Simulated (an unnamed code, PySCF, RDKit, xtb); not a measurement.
# C3H10GeSi2: ranking a sample of isomers, part 2 of 2

Which of a sample of isomers of C3H10GeSi2 is the most stable in the gas at 298.15 K, and what are its properties? The sample is small against all isomers, and the most stable one of this formula need not be in it.

xtb, the unnamed code and PySCF; isolated molecules. The steps go on from the part before.

### 11 c760a at CCSD(T)/def2-SVP

input.yaml

```yaml
crystal:
  periodic: [false, false, false]
  atoms:
    - {symbol: C, position_ang: [3.059167, 0.728463, 1.015270]}
    - {symbol: C, position_ang: [2.275765, 0.078047, -0.021777]}
    - {symbol: C, position_ang: [1.615228, -0.475371, -0.902684]}
    - {symbol: Ge, position_ang: [-1.975236, -0.814574, 0.766770]}
    - {symbol: Si, position_ang: [0.509269, -1.260254, -2.131130]}
    - {symbol: Si, position_ang: [-1.679542, -0.573185, -1.597213]}
    - {symbol: H, position_ang: [2.421331, 1.017919, 1.876883]}
    - {symbol: H, position_ang: [3.546672, 1.649711, 0.632826]}
    - {symbol: H, position_ang: [3.858056, 0.058822, 1.397303]}
    - {symbol: H, position_ang: [0.901306, -0.860094, -3.529011]}
    - {symbol: H, position_ang: [0.602309, -2.760173, -2.025186]}
    - {symbol: H, position_ang: [-1.872504, 0.873230, -1.975625]}
    - {symbol: H, position_ang: [-2.705258, -1.395033, -2.337136]}
    - {symbol: H, position_ang: [-3.436988, -0.512209, 1.195578]}
    - {symbol: H, position_ang: [-1.032115, 0.159704, 1.520470]}
    - {symbol: H, position_ang: [-1.630289, -2.263169, 1.205699]}
basis:
  gaussian: {orbitals: def2-SVP}
correlation: {method: ccsd_t, frozen_orbitals: {C: 1, Ge: 9, Si: 5, H: 0}}
```

The run is started by

```bash
$ dft run input.yaml --threads 4 --pin off --max-ram 7830MiB --events-out events.jsonl --progress --plain --runs-dir runs
```

Output, shortened:

```text
Warning: RAYON_NUM_THREADS=4 ignored (pool sized by the plan → 4); use --threads N
Functional definition: HF
  name "HF"
[...]
1607 factors; integrals over basis functions are off by at most 1.3e-3 eV
[...]
mean field -75432.04973328 eV, -2772.0766980185 hartree, gradient 2.7e-6 eV, S^2 0.000000; 0 other end points of the search recorded, 0 dependent functions left out
22 core orbitals not correlated: weight in the atoms' cores, before any rotation towards them, 1.000 or more for the frozen orbitals, at most 0.000 for the correlated occupied ones
reference -75432.04973328 eV, -2772.0766980185 hartree; 22, 22 occupied and 116, 116 virtual orbitals, 1607 factors
second order -22.53418924 eV of doubles, -0.00000000 eV of singles
cycle   1  -23.45211052 eV  change   -9.2e-1 eV  update   1.3e-1
[...]
cycle   9  -24.47983588 eV  change   -1.6e-5 eV  update   1.4e-5
perturbative correction -0.86987706 eV, -0.0319673925 hartree
Total energy: -75457.39944623 eV, -2773.0082827865 hartree
```

Wall time 27 s (4 threads of Intel Xeon Platinum 8488C (Sapphire Rapids), shared host); peak memory 1.5 GiB.

For c030b the log finds that unrestricted Hartree-Fock orbitals lie lower, a sign to watch the closed-shell reference there.

### 12 The ranking

Energies in kcal/mol from c030b; G adds the thermal terms to the CCSD(T)/def2-SVP + MP2/def2-TZVPP - MP2/def2-SVP energy. The columns left of the relaxed level are at the tight-binding geometries.

```csv
label,SMILES,spin,GFN2-xTB,HF/STO-3G,r2SCAN-D4/def2-SVP,PBE-D3(BJ)/def2-SVP,HF/def2-SVP,MP2/def2-SVP,CCSD(T)/def2-SVP + MP2/def2-TZVPP - MP2/def2-SVP,G,share at equilibrium,T1
c030b,CC1=[CH][GeH2][SiH2][SiH2]1,singlet,0.0,0.0,0.0,0.0,0.0,0.0,0.0,0.0,100.0 %,0.012
c810a,C#C[Si@@H]([GeH3])[SiH2]C,singlet,29.8,29.1,28.5,28.5,19.7,21.8,21.1,15.6,< 0.1 %,0.012
c760a,CC#C[SiH2][SiH2][GeH3],singlet,16.8,30.6,28.3,27.9,18.7,22.7,24.2,17.9,< 0.1 %,0.012
```

Lowest found: c030b, `CC1=[CH][GeH2][SiH2][SiH2]1`, a singlet. Bond lengths: C1–C2 1.510 Å, C2–C3 1.359 Å, C3–Ge4 1.966 Å, Ge4–Si5 2.397 Å, C2–Si6 1.911 Å, Si5–Si6 2.352 Å, C1–H7 1.112 Å, C1–H8 1.112 Å, C1–H9 1.109 Å, C3–H10 1.109 Å, Ge4–H11 1.555 Å, Ge4–H12 1.555 Å, Si5–H13 1.504 Å, Si5–H14 1.504 Å, Si6–H15 1.509 Å, Si6–H16 1.509 Å. Some angles: C1–C2–C3 122.3°, C1–C2–Si6 116.8°, C3–C2–Si6 120.9°, C2–C3–Ge4 123.8°, C3–Ge4–Si5 99.5°, Ge4–Si5–Si6 92.6°, C2–Si6–Si5 103.3°, C2–C1–H7 111.0°, C2–C1–H8 111.0°, C2–C1–H9 112.1°.

```xyz
16

C    -2.8761   -0.5407   -0.2371
C    -1.5978    0.2216    0.0187
C    -0.8282    0.0016    1.1173
Ge    0.8429    0.9671    1.4930
Si    0.9130    2.3985   -0.4284
Si   -1.0976    1.5283   -1.2828
H    -2.8284   -1.0858   -1.2046
H    -3.7434    0.1499   -0.3174
H    -3.0911   -1.2759    0.5653
H    -1.1601   -0.7667    1.8450
H     0.7389    1.7131    2.8536
H     2.0292   -0.0329    1.5996
H     0.8392    3.8615   -0.0857
H     2.1023    2.1485   -1.3150
H    -2.1963    2.5546   -1.4165
H    -0.9501    0.8677   -2.6318
```

### 13 Density, orbitals and dipole (PBE0/def2-SVPD)

input.yaml

```yaml
crystal:
  periodic: [false, false, false]
  atoms:
    - symbol: C
      position_ang: [-2.876143, -0.540711, -0.237072]
    - symbol: C
      position_ang: [-1.597809, 0.221633, 0.018722]
    - symbol: C
      position_ang: [-0.828210, 0.001589, 1.117326]
    - symbol: Ge
      position_ang: [0.842858, 0.967087, 1.492964]
    - symbol: Si
      position_ang: [0.912969, 2.398482, -0.428350]
    - symbol: Si
      position_ang: [-1.097603, 1.528337, -1.282771]
    - symbol: H
      position_ang: [-2.828397, -1.085849, -1.204612]
    - symbol: H
      position_ang: [-3.743384, 0.149948, -0.317442]
    - symbol: H
      position_ang: [-3.091142, -1.275879, 0.565302]
    - symbol: H
      position_ang: [-1.160075, -0.766652, 1.845029]
    - symbol: H
      position_ang: [0.738880, 1.713097, 2.853608]
    - symbol: H
      position_ang: [2.029220, -0.032881, 1.599639]
    - symbol: H
      position_ang: [0.839215, 3.861485, -0.085681]
    - symbol: H
      position_ang: [2.102348, 2.148512, -1.315000]
    - symbol: H
      position_ang: [-2.196268, 2.554559, -1.416472]
    - symbol: H
      position_ang: [-0.950067, 0.867727, -2.631775]
basis:
  gaussian:
    orbitals: def2-SVPD
hamiltonian:
  xc: pbe0
output:
  forces: true
  orbitals: {seedname: orbitals}
```

The run is started by

```bash
$ dft run input.yaml --threads 4 --pin off --max-ram 7830MiB --events-out events.jsonl --progress --plain --runs-dir runs
```

Output, shortened:

```text
Warning: RAYON_NUM_THREADS=4 ignored (pool sized by the plan → 4); use --threads N
Functional definition: PBE0
  name "PBE0"
[...]
2223 factors; integrals over basis functions are off by at most 1.3e-3 eV
[...]
mean field -75515.34680670 eV, -2775.1378090059 hartree, gradient 1.3e-5 eV, S^2 0.000000; 0 other end points of the search recorded, 0 dependent functions left out
[...]
Atom 11 at     2.029220    -0.032881     1.599639 Å, force    -0.166748     0.134460    -0.016377 eV/Å
Atom 12 at     0.839215     3.861485    -0.085681 Å, force     0.009265    -0.187588    -0.040900 eV/Å
Atom 13 at     2.102348     2.148512    -1.315000 Å, force    -0.150881     0.030018     0.115021 eV/Å
Atom 14 at    -2.196268     2.554559    -1.416472 Å, force     0.133385    -0.131490     0.025733 eV/Å
Atom 15 at    -0.950067     0.867727    -2.631775 Å, force    -0.017927     0.072988     0.173102 eV/Å
Dipole moment:    -0.139020    -0.106815     0.005431 e Å
```

Run time: 5.4 s. Hardware: 4 threads of Intel Xeon Platinum 8488C (Sapphire Rapids), shared host; peak memory 0.92 GiB.

### 14 Electronic excitations (TD-PBE0/def2-SVPD)

An in-house driver calls PySCF's response routines at TD-PBE0/def2-SVPD; it has no typed input.

Output:

```text
coarse grid: 60504 points
cycle   1  E = -2775.1016507614  dE = -4.338e-01  |g| = 4.497e-01  |ddm| = 5.201e+00
cycle   2  E = -2775.0826334208  dE =  1.902e-02  |g| = 5.295e-01  |ddm| = 1.334e+00
cycle   3  E = -2775.1371270586  dE = -5.449e-02  |g| = 5.251e-02  |ddm| = 7.981e-01
cycle   4  E = -2775.1378567551  dE = -7.297e-04  |g| = 2.532e-02  |ddm| = 1.209e-01
cycle   5  E = -2775.1380109956  dE = -1.542e-04  |g| = 5.178e-03  |ddm| = 4.938e-02
cycle   6  E = -2775.1380168537  dE = -5.858e-06  |g| = 2.572e-03  |ddm| = 1.289e-02
final grid: 124240 points
cycle   7  E = -2775.1379259640  dE =  4.738e-06  |g| = 4.949e-03  |ddm| = 1.451e-02
cycle   8  E = -2775.1379067200  dE =  1.924e-05  |g| = 9.751e-03  |ddm| = 1.936e-02
cycle   9  E = -2775.1379326122  dE = -2.589e-05  |g| = 2.009e-04  |ddm| = 1.284e-02
cycle  10  E = -2775.1379326230  dE = -1.086e-08  |g| = 2.792e-05  |ddm| = 3.580e-04
cycle  11  E = -2775.1379326233  dE = -2.365e-10  |g| = 7.887e-06  |ddm| = 6.898e-05
converged SCF energy = -2775.1379326233

Static polarisability (au): isotropic 128.592, principal 96.979 135.069 153.727

Singlet excitations
state   eV       nm        f      main configurations
  1   5.5621    222.9   0.00017   H->L 0.94
  2   5.8972    210.2   0.00007   H->L+2 0.98
  3   6.0376    205.4   0.00273   H-1->L 0.49, H->L+1 0.41
  4   6.0795    203.9   0.00061   H-1->L+1 0.93
  5   6.2099    199.7   0.03138   H-1->L+2 0.78, H->L+1 0.16
  6   6.2933    197.0   0.00579   H-2->L 0.86
  7   6.3631    194.8   0.23472   H->L+1 0.33, H-1->L 0.28, H-1->L+2 0.16
  8   6.6011    187.8   0.00028   H-3->L 0.74, H-1->L+3 0.20

Triplet excitations (Tamm-Dancoff, eV): 3.9171 5.2614 5.3535
```

The roots found:

```csv
excited state,energy (eV),strength
1,5.562,0.0002
2,5.897,0.0001
3,6.038,0.0027
4,6.080,0.0006
5,6.210,0.0314
6,6.293,0.0058
7,6.363,0.2347
8,6.601,0.0003
```

### 15 NMR shieldings (GIAO PBE0/pcSseg-1)

An in-house driver calls PySCF's response routines at GIAO PBE0/pcSseg-1; it has no typed input.

Output:

```text
coarse grid: 60504 points
cycle   1  E = -2775.3381637814  dE = -4.655e-01  |g| = 8.772e-01  |ddm| = 3.723e+00
cycle   2  E = -2775.3066677394  dE =  3.150e-02  |g| = 8.958e-01  |ddm| = 9.846e-01
cycle   3  E = -2775.3972233916  dE = -9.056e-02  |g| = 1.067e-01  |ddm| = 6.964e-01
cycle   4  E = -2775.3995581663  dE = -2.335e-03  |g| = 4.243e-02  |ddm| = 1.515e-01
cycle   5  E = -2775.4000228476  dE = -4.647e-04  |g| = 9.032e-03  |ddm| = 4.982e-02
cycle   6  E = -2775.4000388702  dE = -1.602e-05  |g| = 4.136e-03  |ddm| = 1.086e-02
cycle   7  E = -2775.4000431132  dE = -4.243e-06  |g| = 8.920e-04  |ddm| = 4.419e-03
final grid: 124240 points
cycle   8  E = -2775.3999927169  dE =  2.533e-07  |g| = 1.461e-03  |ddm| = 4.143e-03
cycle   9  E = -2775.3999914046  dE =  1.312e-06  |g| = 2.700e-03  |ddm| = 4.299e-03
cycle  10  E = -2775.3999932788  dE = -1.874e-06  |g| = 2.277e-04  |ddm| = 2.598e-03
cycle  11  E = -2775.3999932919  dE = -1.313e-08  |g| = 3.621e-05  |ddm| = 2.778e-04
cycle  12  E = -2775.3999932921  dE = -2.365e-10  |g| = 3.784e-06  |ddm| = 4.012e-05
converged SCF energy = -2775.3999932921

GIAO shielding tensors (ppm)
atom      isotropic    diamagn.    paramagn.     s11        s22        s33       span
  0 C      152.352     245.127     -92.774    136.077    138.232    182.749     46.672
  1 C       16.897     261.905    -245.008    -96.198     -9.885    156.773    252.971
  2 C       29.704     258.635    -228.930    -71.271     22.935    137.448    208.719
  3 Ge    1523.945    2757.577   -1233.632   1364.439   1534.515   1672.882    308.443
  4 Si     467.019     880.835    -413.815    446.824    473.488    480.746     33.922
  5 Si     404.929     881.038    -476.109    325.768    417.673    471.346    145.578
  6 H       28.761      28.447       0.315     24.804     27.481     33.999      9.195
  7 H       28.761      26.669       2.092     24.802     27.484     33.997      9.196
  8 H       28.754      28.762      -0.007     24.623     27.816     33.824      9.201
  9 H       24.138      33.090      -8.952     22.336     23.114     26.964      4.628
 10 H       26.570      28.746      -2.176     20.425     21.394     37.891     17.465
 11 H       26.570      29.225      -2.655     20.425     21.395     37.892     17.467
 12 H       27.706      28.358      -0.652     24.145     24.602     34.372     10.226
 13 H       27.707      28.526      -0.819     24.146     24.602     34.372     10.226
 14 H       26.710      28.397      -1.688     22.903     25.170     32.056      9.153
 15 H       26.710      28.819      -2.109     22.901     25.173     32.055      9.155
```

Isotropic shieldings, averaged over atoms that the bond graph makes equivalent (absolute, not shifts):

```csv
atoms,shielding (ppm)
C1,152.4
C2,16.9
C3,29.7
Ge4,1523.9
Si5,467.0
Si6,404.9
"H7, H8, H9",28.76
H10,24.14
"H11, H12",26.57
"H13, H14",27.71
"H15, H16",26.71
```

### 16 The cation at the same geometry (PBE0/def2-SVPD)

input.yaml, as its differences from that of step 13:

```diff
@@ -36,8 +36,5 @@
 basis:
-  gaussian:
-    orbitals: def2-SVPD
-hamiltonian:
-  xc: pbe0
-output:
-  forces: true
-  orbitals: {seedname: orbitals}
+  gaussian: {orbitals: def2-SVPD}
+total_charge: 1
+magnetization: {spin_polarized: true, initial_magnetization: 1}
+hamiltonian: {xc: pbe0}
```

The run is started by

```bash
$ dft run input.yaml --threads 4 --pin off --max-ram 7830MiB --events-out events.jsonl --progress --plain --runs-dir runs
```

Output, shortened:

```text
Warning: RAYON_NUM_THREADS=4 ignored (pool sized by the plan → 4); use --threads N
Functional definition: PBE0
  name "PBE0"
[...]
2081 factors; their error is unknown
[...]
mean field -75506.22579804 eV, -2774.8026181198 hartree, gradient 1.0e-5 eV, S^2 0.756688; 5 other end points of the search recorded, 0 dependent functions left out
reference -75506.22584400 eV, -2774.8026198090 hartree; 44, 43 occupied and 182, 183 virtual orbitals, 2081 factors
Total energy: -75506.22584400 eV, -2774.8026198090 hartree
```

It took 39 s on 4 threads of Intel Xeon Platinum 8488C (Sapphire Rapids), shared host; peak memory 1.8 GiB.

Difference from the parent: 9.12 eV.

### 17 The anion at the same geometry (PBE0/def2-SVPD)

input.yaml

```yaml
crystal:
  periodic: [false, false, false]
  atoms:
    - {symbol: C, position_ang: [-2.876143, -0.540711, -0.237072]}
    - {symbol: C, position_ang: [-1.597809, 0.221633, 0.018722]}
    - {symbol: C, position_ang: [-0.828210, 0.001589, 1.117326]}
    - {symbol: Ge, position_ang: [0.842858, 0.967087, 1.492964]}
    - {symbol: Si, position_ang: [0.912969, 2.398482, -0.428350]}
    - {symbol: Si, position_ang: [-1.097603, 1.528337, -1.282771]}
    - {symbol: H, position_ang: [-2.828397, -1.085849, -1.204612]}
    - {symbol: H, position_ang: [-3.743384, 0.149948, -0.317442]}
    - {symbol: H, position_ang: [-3.091142, -1.275879, 0.565302]}
    - {symbol: H, position_ang: [-1.160075, -0.766652, 1.845029]}
    - {symbol: H, position_ang: [0.738880, 1.713097, 2.853608]}
    - {symbol: H, position_ang: [2.029220, -0.032881, 1.599639]}
    - {symbol: H, position_ang: [0.839215, 3.861485, -0.085681]}
    - {symbol: H, position_ang: [2.102348, 2.148512, -1.315000]}
    - {symbol: H, position_ang: [-2.196268, 2.554559, -1.416472]}
    - {symbol: H, position_ang: [-0.950067, 0.867727, -2.631775]}
basis:
  gaussian: {orbitals: def2-SVPD}
total_charge: -1
magnetization: {spin_polarized: true, initial_magnetization: 1}
hamiltonian: {xc: {name: PBE0}}
scf: {lower_state_search: off}
```

The run is started by

```bash
$ dft run input.yaml --threads 4 --pin off --max-ram 7830MiB --events-out events.jsonl --progress --plain --runs-dir runs
```

Output, shortened:

```text
Warning: RAYON_NUM_THREADS=4 ignored (pool sized by the plan → 4); use --threads N
Functional definition: PBE0
  name "PBE0"
[...]
2081 factors; their error is unknown
[...]
mean field -75514.45721477 eV, -2775.1051171053 hartree, gradient 2.6e-6 eV, S^2 0.753782; 0 other end points of the search recorded, 0 dependent functions left out
reference -75514.45726406 eV, -2775.1051189167 hartree; 45, 44 occupied and 181, 182 virtual orbitals, 2081 factors
Total energy: -75514.45726406 eV, -2775.1051189167 hartree
Checks for a lower state left out: stability, starts, cluster_reference, orbital_swaps, neighbouring_geometries, increment
```

It took 20 s on 4 threads of Intel Xeon Platinum 8488C (Sapphire Rapids), shared host; peak memory 1.8 GiB.

Parent less the species with the added electron: -0.89 eV. The extra electron isn't bound at this geometry, so the number measures the basis, not the molecule.

### 18 The triplet at the same geometry (PBE0/def2-SVPD)

input.yaml, as its differences from that of step 17:

```diff
@@ -20,6 +20,8 @@
 basis:
-  gaussian: {orbitals: def2-SVPD}
-total_charge: -1
-magnetization: {spin_polarized: true, initial_magnetization: 1}
-hamiltonian: {xc: {name: PBE0}}
-scf: {lower_state_search: off}
+  gaussian:
+    orbitals: def2-SVPD
+magnetization:
+  spin_polarized: true
+  initial_magnetization: 2
+hamiltonian:
+  xc: pbe0
```

The run is started by

```bash
$ dft run input.yaml --threads 4 --pin off --max-ram 7830MiB --events-out events.jsonl --progress --plain --runs-dir runs
```

Output, shortened:

```text
Warning: RAYON_NUM_THREADS=4 ignored (pool sized by the plan → 4); use --threads N
Functional definition: PBE0
  name "PBE0"
[...]
2081 factors; their error is unknown
[...]
mean field -75511.48702867 eV, -2774.9959647793 hartree, gradient 7.2e-5 eV, S^2 2.009864; 2 other end points of the search recorded, 0 dependent functions left out
reference -75511.48707503 eV, -2774.9959664830 hartree; 45, 43 occupied and 181, 183 virtual orbitals, 2081 factors
Total energy: -75511.48707503 eV, -2774.9959664830 hartree
```

It took 10 s on 4 threads of Intel Xeon Platinum 8488C (Sapphire Rapids), shared host; peak memory 1.2 GiB.

It lies 3.86 eV above the singlet.

### 19 What came out

The summary covers parts 1 to 2.

| quantity | value |
| --- | --- |
| lowest structure found | CC1=[CH][GeH2][SiH2][SiH2]1, singlet |
| next finalist | C#C[Si@@H]([GeH3])[SiH2]C, singlet, 15.6 kcal/mol higher in G |
| share at equilibrium, among the finalists | 100.0 % |
| funnel | 36 starts, 36 minima at GFN2-xTB, 18 screening runs, 3 relaxed, 3 ranked |
| dipole moment (PBE0/def2-SVPD) | 0.84 D |
| HOMO energy (PBE0/def2-SVPD) | -7.47 eV |
| LUMO energy (PBE0/def2-SVPD) | -0.64 eV |
| HOMO–LUMO gap (PBE0/def2-SVPD) | 6.83 eV |
| lowest excitation (TD-PBE0/def2-SVPD) | 5.56 eV (f = 0.000) |
| strongest of the states computed, same level | 6.36 eV (f = 0.235) |
| lowest triplet excitation, same level, Tamm-Dancoff | 3.92 eV |
| vertical ionisation energy | 9.12 eV |
| vertical electron affinity | -0.89 eV (unbound: the value depends on the basis) |
| vertical triplet less singlet | +3.86 eV |

What this shows: `CC1=[CH][GeH2][SiH2][SiH2]1` comes out lowest. Among the finalists first place is clear (15.6 kcal/mol); structures outside the list aren't covered. GFN2-xTB, HF/STO-3G, r2SCAN-D4/def2-SVP, PBE-D3(BJ)/def2-SVP, HF/def2-SVP and MP2/def2-SVP already put its bonding pattern lowest among the structures in one piece. 9 minima inside the window were never screened. The search is not exhaustive (a finite list of starts, one conformer a finalist), so a lower isomer can't be ruled out. Only 13 drawn patterns were tried, so whole families of isomers are missing, and the result ranks this sample alone.
